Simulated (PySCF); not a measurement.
# Ways to converge the SCF of SbH⁻

Aim: find out which solver settings change the answer for SbH⁻.

Method: method and basis as typed in the scripts; program: PySCF 2.14.0.

6 further runs of the same task are left out: 1 for a known fault of the program, 5 that didn't finish.

## (1) Where the work starts

SbH⁻: 2 atoms, charge -1, spin multiplicity 2.

Bond lengths: Sb1–H2 1.607 Å.

## (2) The run that the others are compared with

The input, input.py:

```python
from pyscf import gto, scf, mp

mol = gto.M(
    atom='Sb 0 0 0; H 0 0 1.607',
    basis='crenbl',
    ecp={'Sb': 'crenbl'},
    charge=-1,
    spin=1,
    verbose=3,
)
mf = scf.UHF(mol)
mf.kernel()
mp.MP2(mf).kernel()
mf.dip_moment()
print('orbital energies (hartree):', [e[max(0, n-3):n+3].round(4) for e, n in zip(mf.mo_energy, mol.nelec)])
```

Started as:

```
> OMP_NUM_THREADS=1 python input.py
```

The log of this run is left out.

Base result: E(SCF) = -81.146022 Eh, E(MP2) − E(SCF) = -0.22912 Eh, ⟨S²⟩ = 0.757.

The bond length is a typed value, not an optimised one. The dipole of an ion depends on the origin.

## (3) Convergence threshold 1e-16 hartree

Edit 1 changes convergence threshold: default → 1e-16 hartree.

input.py, as its differences from that of step 2:

```diff
@@ -11,2 +11,3 @@
 mf = scf.UHF(mol)
+mf.conv_tol = 1e-16
 mf.kernel()
```

Started as:

```
> OMP_NUM_THREADS=1 python input.py
```

The program printed:

```text
WARN: HOMO -0.521864600285904 >= LUMO -0.521864600285904

converged SCF energy = -81.1460220060666  <S^2> = 0.75723023  2S+1 = 2.0072172
E(UMP2) = -81.3751444830463  E_corr = -0.229122476979665
E(SCS-UMP2) = -81.36162021186  E_corr = -0.215598205793343

WARN: System has nonzero charge -1; the dipole moment is origin-dependent.
Location of origin: [0. 0. 0.]

Dipole moment(X, Y, Z, Debye):  0.00000, -0.00000, -0.21049
orbital energies (hartree): [array([-0.177 , -0.0725, -0.0272,  0.3555,  0.5757,  0.6195]), array([-0.418 , -0.1584, -0.0074,  0.2499,  0.3691,  0.5817])]
```

Run time: 1 s. Hardware: 1 thread of Arm Neoverse V1, shared host.

Result: E(SCF) = -81.146022 Eh (no change), E(MP2) − E(SCF) = -0.22912 Eh, ⟨S²⟩ = 0.757.

## (4) Initial guess random

Edit 2 changes initial guess: minao → random.

input.py, as its differences from that of step 2:

```diff
@@ -11,2 +11,3 @@
 mf = scf.UHF(mol)
+mf.init_guess = 'random'
 mf.kernel()
```

Started as:

```
> OMP_NUM_THREADS=1 python input.py
```

The program printed:

```text
WARN: HOMO -0.521864600285904 >= LUMO -0.521864600285904

converged SCF energy = -81.1460220060638  <S^2> = 0.75723034  2S+1 = 2.0072173
E(UMP2) = -81.3751444677272  E_corr = -0.229122461663318
E(SCS-UMP2) = -81.3616201955551  E_corr = -0.215598189491286

WARN: System has nonzero charge -1; the dipole moment is origin-dependent.
Location of origin: [0. 0. 0.]

Dipole moment(X, Y, Z, Debye):  0.00000,  0.00000, -0.21049
orbital energies (hartree): [array([-0.177 , -0.0725, -0.0272,  0.3555,  0.5757,  0.6195]), array([-0.418 , -0.1584, -0.0074,  0.2499,  0.3691,  0.5817])]
```

Wall time 0.96 s (1 thread of Arm Neoverse V1, shared host).

This run: E(SCF) = -81.146022 Eh (no change), E(MP2) − E(SCF) = -0.22912 Eh, ⟨S²⟩ = 0.757.

## (5) All runs together

```csv
run,E(SCF) (hartree),from base (eV),after the SCF
base,-81.146022,0,MP2 correlation -6.235 eV
convergence threshold 1e-16 hartree,-81.146022,0.0000,MP2 correlation -6.235 eV
initial guess random,-81.146022,0.0000,MP2 correlation -6.235 eV
```

Wall time on 1 thread of Arm Neoverse V1, shared host, start-up included: base 0.99 s; convergence threshold 1e-16 hartree 1 s; initial guess random 0.96 s.

What this shows: With convergence threshold 1e-16 hartree or initial guess random the SCF ends at the base energy. PySCF falls back to minao for a guess that it doesn't know or can't read, so that run repeats the base.
